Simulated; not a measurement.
# MoS: a scan of the volume, part 2 of 2

The task, for MoS: follow the energy without spin against volume.

DFT PBE+U, scalar-relativistic, plane waves, PAW. The steps go on from the part before.

### Step 7. V/V0 = 1.04, start: no spin polarisation

The input, input.yaml:

```yaml
crystal:
  lattice:
    - [0.0, 2.7733423241, 2.7733423241]
    - [2.7733423241, 0.0, 2.7733423241]
    - [2.7733423241, 2.7733423241, 0.0]
  atoms:
    - { symbol: Mo, position: [0.0, 0.0, 0.0] }
    - { symbol: S, position: [0.5, 0.5, 0.5] }
basis:
  ecutwfc: 420
kpoints:
  mp_grid: { grid: [14, 14, 14] }
hamiltonian:
  xc: pbe
  hubbard: { sites: [{ species: Mo, l: d, u_eff: 4.38 }] }
scf:
  occupations: { method: gaussian, width: 0.1 }
output:
  forces: true
  stress: true
  eigenvalues: true
  write_density: true
  write_potential: true
  elf: true
  volumetric_format: npy
```

Command:

```bash
> dft run input.yaml --threads 1 --pin off --max-ram 2560MiB --backend cpu --events-out ev --progress --plain --runs-dir out
```

What it wrote, shortened:

```text
Warning: RAYON_NUM_THREADS=1 ignored (pool sized by the plan → 1); use --threads N
Mo: projections on atomic orbitals take those of the free atom [Ar 3d10] 4s2 4p6 4d5 5s1, of charge +0.00 (hamiltonian.pseudopotentials.projection_atoms); the dataset's partial waves leave at most 6.0e-6 of an orbital's norm unspanned inside its sphere
S: projections on atomic orbitals take those of the free atom [Ne] 3s2 3p4, of charge +0.00 (hamiltonian.pseudopotentials.projection_atoms); the dataset's partial waves leave at most 1.6e-7 of an orbital's norm unspanned inside its sphere
[...]
Pseudopotentials: kind: paw
Pseudopotential: Mo, paw, valence charge 14, recommended cutoff 420 eV (normal), Mo.paw
Pseudopotential: S, paw, valence charge 6, recommended cutoff 420 eV (normal), S.paw
Functional definition: PBE
[...]
Crystal: 2 atoms, lattice volume = 42.662 Å³
[...]
SCF iter   8: F=-5851.612895 eV  HF=-5851.612895 eV  |F-HF|=2.00e-7  |Δ(HF+E_count)|=   1.55e-6  Δρ=1.92e-5  dr2=8.96e-8  ethr=5.00e-10  ⟨swp⟩=6.1  Hψ=9129  notcnv=0
[...]
SCF converged after 8 iterations
Free energy (F): -5851.612895 eV
[...]
E sigma→0 (E₀):  -5851.597524 eV
Entropy (-TS):   -0.030744 eV (-15.372 meV/atom)
Fermi energy:    10.042503 eV
[...]
--- Forces (eV/Å), atoms counted from 1 ---
  atom   1  Mo    -0.00000000     0.00000000     0.00000000
  atom   2  S      0.00000000    -0.00000000     0.00000000
[...]
--- Stress (GPa, compression-positive) ---
      -19.536921      -0.000000       0.000000
        0.000000     -19.536921      -0.000000
        0.000000       0.000000     -19.536921
  P = ⅓ Tr σ = -19.5369 GPa (-195.369 kbar)
--- Band table (eV; the first three rows and the last of 104) ---
  k-point 0: bands = ["-50.8378", "-24.8685", "-24.8685", "-24.8685", "-3.3969", "8.3248", "8.3248", "8.3248", "8.4974", "8.4974", "8.4974", "10.9153", "10.9153", "11.9457"]
[...]
Occupation matrices written to <dir>
```

It took 9.7 s on 1 thread of Intel Xeon Platinum 8259CL at 2.50GHz (Skylake/Cascade Lake), shared host; peak memory 0.42 GiB.

The maps below are laid out on this run's own conventional cell (a, b, c = 5.547, 5.547, 5.547 Å).

Density in a lattice plane of the grid's cell (edges 5.55 and 5.55 Å, at 0.000 of the third edge), which holds Mo and S.

Ten even steps from ' ' (-0.03 e/Å³) to '@' (6.39 e/Å³):
```
@@@@**--..        ......  ......        ..--**@@
**++--..          ..............          ..--++
......                ......                ....
                                                
                                                
                                                
....                ..........                ..
........          ..--++**++--..          ......
  ......        ..--**@@@@@@**--..        ......
    ......      ..--##@@@@@@##--..      ......  
  ......        ..--**@@@@@@**--..        ......
........          ..--++**++--..          ......
....                ..........                ..
                                                
                                                
                                                
......                ......                ....
**++--..          ..............          ..--++
@@@@**--..        ......  ......        ..--**@@
@@@@##--..      ......      ......      ..--##@@
```
Columns run along the first of these edges and rows up along the second, over one cell in 24 and 20 even steps from the bottom left corner. Atoms in the plane (fractional): Mo at (0.00, 0.00), Mo at (0.50, 0.50), S at (0.00, 0.50), S at (0.50, 0.00).

ELF in the same plane.

Ten even steps from ' ' (0.02) to '@' (0.86):
```
++##%%++::  ::##@@@@##--..--##@@@@##::  ::++%%##
**####++::..::**%%@@@@%%%%%%@@@@%%**::..::++####
::------::..::==##%%@@@@@@@@@@%%##==::..::------
    ..........::==++##%%%%%%##++==::..........  
::::::::..........::::::::::::::..........::::::
%%%%##++==::..........      ..........::==++##%%
@@@@@@%%##==::..::------::------::..::==##%%@@@@
%%%%@@@@%%**::..::++####**####++::..::**%%@@@@%%
..--##@@@@##::  ::++%%##++##%%++::  ::##@@@@##--
    **@@@@##::  ..++##++::++##++..  ::##@@@@**  
..--##@@@@##::  ::++%%##++##%%++::  ::##@@@@##--
%%%%@@@@%%**::..::++####**####++::..::**%%@@@@%%
@@@@@@%%##==::..::------::------::..::==##%%@@@@
%%%%##++==::..........      ..........::==++##%%
::::::::..........::::::::::::::..........::::::
    ..........::==++##%%%%%%##++==::..........  
::------::..::==##%%@@@@@@@@@@%%##==::..::------
**####++::..::**%%@@@@%%%%%%@@@@%%**::..::++####
++##%%++::  ::##@@@@##--..--##@@@@##::  ::++%%##
::++##++..  ::##@@@@**      **@@@@##::  ..++##++
```
Columns run along the first of these edges and rows up along the second, over one cell in 24 and 20 even steps from the bottom left corner. Atoms in the plane (fractional): Mo at (0.00, 0.00), Mo at (0.50, 0.50), S at (0.00, 0.50), S at (0.50, 0.00).

Both are smooth fields of the valence electrons: close to the nuclei they are not physical.

Outside the cores ELF peaks at 0.86 in the shell around S, 0.8 Å from S.

Result: -2925.7988 eV/atom at zero smearing, pressure -19.54 GPa and no gap on the mesh. The log warns that the count of filled bands differs between k-points.

### Step 8. V/V0 = 1.1, start: no spin polarisation

The input, input.yaml:

```yaml
crystal:
  lattice:
    - [0.0, 2.8256818461, 2.8256818461]
    - [2.8256818461, 0.0, 2.8256818461]
    - [2.8256818461, 2.8256818461, 0.0]
  atoms:
    - { symbol: Mo, position: [0.0, 0.0, 0.0] }
    - { symbol: S, position: [0.5, 0.5, 0.5] }
basis:
  ecutwfc: 420
kpoints:
  mp_grid: { grid: [14, 14, 14] }
hamiltonian:
  xc: pbe
  hubbard: { sites: [{ species: Mo, l: d, u_eff: 4.38 }] }
scf:
  occupations: { method: gaussian, width: 0.1 }
output:
  forces: true
  stress: true
  eigenvalues: true
```

Command:

```bash
> dft run input.yaml --threads 1 --pin off --max-ram 2560MiB --backend cpu --events-out ev --progress --plain --runs-dir out
```

What it wrote, shortened:

```text
Warning: RAYON_NUM_THREADS=1 ignored (pool sized by the plan → 1); use --threads N
Mo: projections on atomic orbitals take those of the free atom [Ar 3d10] 4s2 4p6 4d5 5s1, of charge +0.00 (hamiltonian.pseudopotentials.projection_atoms); the dataset's partial waves leave at most 6.0e-6 of an orbital's norm unspanned inside its sphere
S: projections on atomic orbitals take those of the free atom [Ne] 3s2 3p4, of charge +0.00 (hamiltonian.pseudopotentials.projection_atoms); the dataset's partial waves leave at most 1.6e-7 of an orbital's norm unspanned inside its sphere
[...]
Pseudopotentials: kind: paw
Pseudopotential: Mo, paw, valence charge 14, recommended cutoff 420 eV (normal), Mo.paw
Pseudopotential: S, paw, valence charge 6, recommended cutoff 420 eV (normal), S.paw
Functional definition: PBE
[...]
Crystal: 2 atoms, lattice volume = 45.123 Å³
[...]
SCF iter   9: F=-5851.305213 eV  HF=-5851.305213 eV  |F-HF|=1.20e-8  |Δ(HF+E_count)|=   9.47e-7  Δρ=5.00e-6  dr2=8.97e-9  ethr=5.00e-10  ⟨swp⟩=9.3  Hψ=8394  notcnv=0
[...]
SCF converged after 9 iterations
Free energy (F): -5851.305213 eV
[...]
E sigma→0 (E₀):  -5851.287274 eV
Entropy (-TS):   -0.035880 eV (-17.940 meV/atom)
Fermi energy:    9.151457 eV
[...]
--- Forces (eV/Å), atoms counted from 1 ---
  atom   1  Mo    -0.00000000     0.00000000     0.00000000
  atom   2  S      0.00000000    -0.00000000    -0.00000000
[...]
--- Stress (GPa, compression-positive) ---
      -20.407667      -0.000000       0.000000
       -0.000000     -20.407667      -0.000000
       -0.000000      -0.000000     -20.407667
  P = ⅓ Tr σ = -20.4077 GPa (-204.077 kbar)
--- Band table (eV; the first three rows and the last of 104) ---
  k-point 0: bands = ["-51.7005", "-25.7270", "-25.7270", "-25.7270", "-3.9226", "7.5904", "7.5904", "7.5904", "7.7612", "7.7612", "7.7612", "10.2425", "10.2425", "10.8424", "18.9050", "19.9445", "19.9445", "19.9445"]
[...]
Occupation matrices written to <dir>
```

It took 8.6 s on 1 thread of Intel Xeon Platinum 8259CL at 2.50GHz (Skylake/Cascade Lake), shared host; peak memory 0.44 GiB.

Read-out: -2925.6436 eV/atom at zero smearing, pressure -20.41 GPa and no gap on the mesh. The log warns that the count of filled bands differs between k-points.

### Step 9. V/V0 = 1.18, start: no spin polarisation

Edit input.yaml of step 8 so:

```diff
@@ -2,5 +2,5 @@
   lattice:
-    - [0.0, 2.8256818461, 2.8256818461]
-    - [2.8256818461, 0.0, 2.8256818461]
-    - [2.8256818461, 2.8256818461, 0.0]
+    - [0.0, 2.8925865923, 2.8925865923]
+    - [2.8925865923, 0.0, 2.8925865923]
+    - [2.8925865923, 2.8925865923, 0.0]
   atoms:
```

Command:

```bash
> dft run input.yaml --threads 1 --pin off --max-ram 2560MiB --backend cpu --events-out ev --progress --plain --runs-dir out
```

What it wrote, shortened:

```text
Warning: RAYON_NUM_THREADS=1 ignored (pool sized by the plan → 1); use --threads N
Mo: projections on atomic orbitals take those of the free atom [Ar 3d10] 4s2 4p6 4d5 5s1, of charge +0.00 (hamiltonian.pseudopotentials.projection_atoms); the dataset's partial waves leave at most 6.0e-6 of an orbital's norm unspanned inside its sphere
S: projections on atomic orbitals take those of the free atom [Ne] 3s2 3p4, of charge +0.00 (hamiltonian.pseudopotentials.projection_atoms); the dataset's partial waves leave at most 1.6e-7 of an orbital's norm unspanned inside its sphere
[...]
Pseudopotentials: kind: paw
Pseudopotential: Mo, paw, valence charge 14, recommended cutoff 420 eV (normal), Mo.paw
Pseudopotential: S, paw, valence charge 6, recommended cutoff 420 eV (normal), S.paw
Functional definition: PBE
[...]
Crystal: 2 atoms, lattice volume = 48.405 Å³
[...]
SCF iter   9: F=-5850.882565 eV  HF=-5850.882565 eV  |F-HF|=4.30e-8  |Δ(HF+E_count)|=   1.83e-6  Δρ=8.85e-6  dr2=2.65e-8  ethr=5.00e-10  ⟨swp⟩=8.4  Hψ=8495  notcnv=0
[...]
SCF converged after 9 iterations
Free energy (F): -5850.882565 eV
[...]
E sigma→0 (E₀):  -5850.860990 eV
Entropy (-TS):   -0.043148 eV (-21.574 meV/atom)
Fermi energy:    8.095200 eV
[...]
--- Forces (eV/Å), atoms counted from 1 ---
  atom   1  Mo    -0.00000000     0.00000000     0.00000000
  atom   2  S      0.00000000    -0.00000000    -0.00000000
[...]
--- Stress (GPa, compression-positive) ---
      -20.732840      -0.000000      -0.000000
       -0.000000     -20.732840       0.000000
        0.000000      -0.000000     -20.732840
  P = ⅓ Tr σ = -20.7328 GPa (-207.328 kbar)
--- Band table (eV; the first three rows and the last of 104) ---
  k-point 0: bands = ["-52.7178", "-26.7407", "-26.7407", "-26.7407", "-4.5478", "6.7286", "6.7286", "6.7286", "6.8786", "6.8786", "6.8786", "9.4405", "9.4405", "9.5614", "17.9130", "18.6814", "18.6814", "18.6814"]
[...]
Occupation matrices written to <dir>
```

Run time: 9.1 s. Hardware: 1 thread of Intel Xeon Platinum 8259CL at 2.50GHz (Skylake/Cascade Lake), shared host; peak memory 0.46 GiB.

Result: -2925.4305 eV/atom at zero smearing, pressure -20.73 GPa and no gap on the mesh. The log warns that the count of filled bands differs between k-points.

### Step 10. Summary: the volume

The cell is scaled evenly at fixed fractional positions; V0 is the volume of the base cell. Start: no spin polarisation.

```
V/V0  energy above the lowest (meV/atom)  pressure (GPa)
0.80                                0.00            -4.2
0.86                                58.1           -10.5
0.92                                 158           -15.0
0.96                                 241           -17.1
1.00                                 333           -18.5
1.04                                 432           -19.5
1.10                                 587           -20.4
1.18                                 800           -20.7
```

### Step 11. What came out

The summary covers parts 1 to 2.

```
                                  quantity        value
lowest point, start “no spin polarisation”  V/V0 = 0.80
```

In words: For the start “no spin polarisation” the lowest point lies at V/V0 = 0.80, at the edge of the range, so the minimum is not bracketed. The base cell is magnetic, so this curve without spin is not the ground state's.
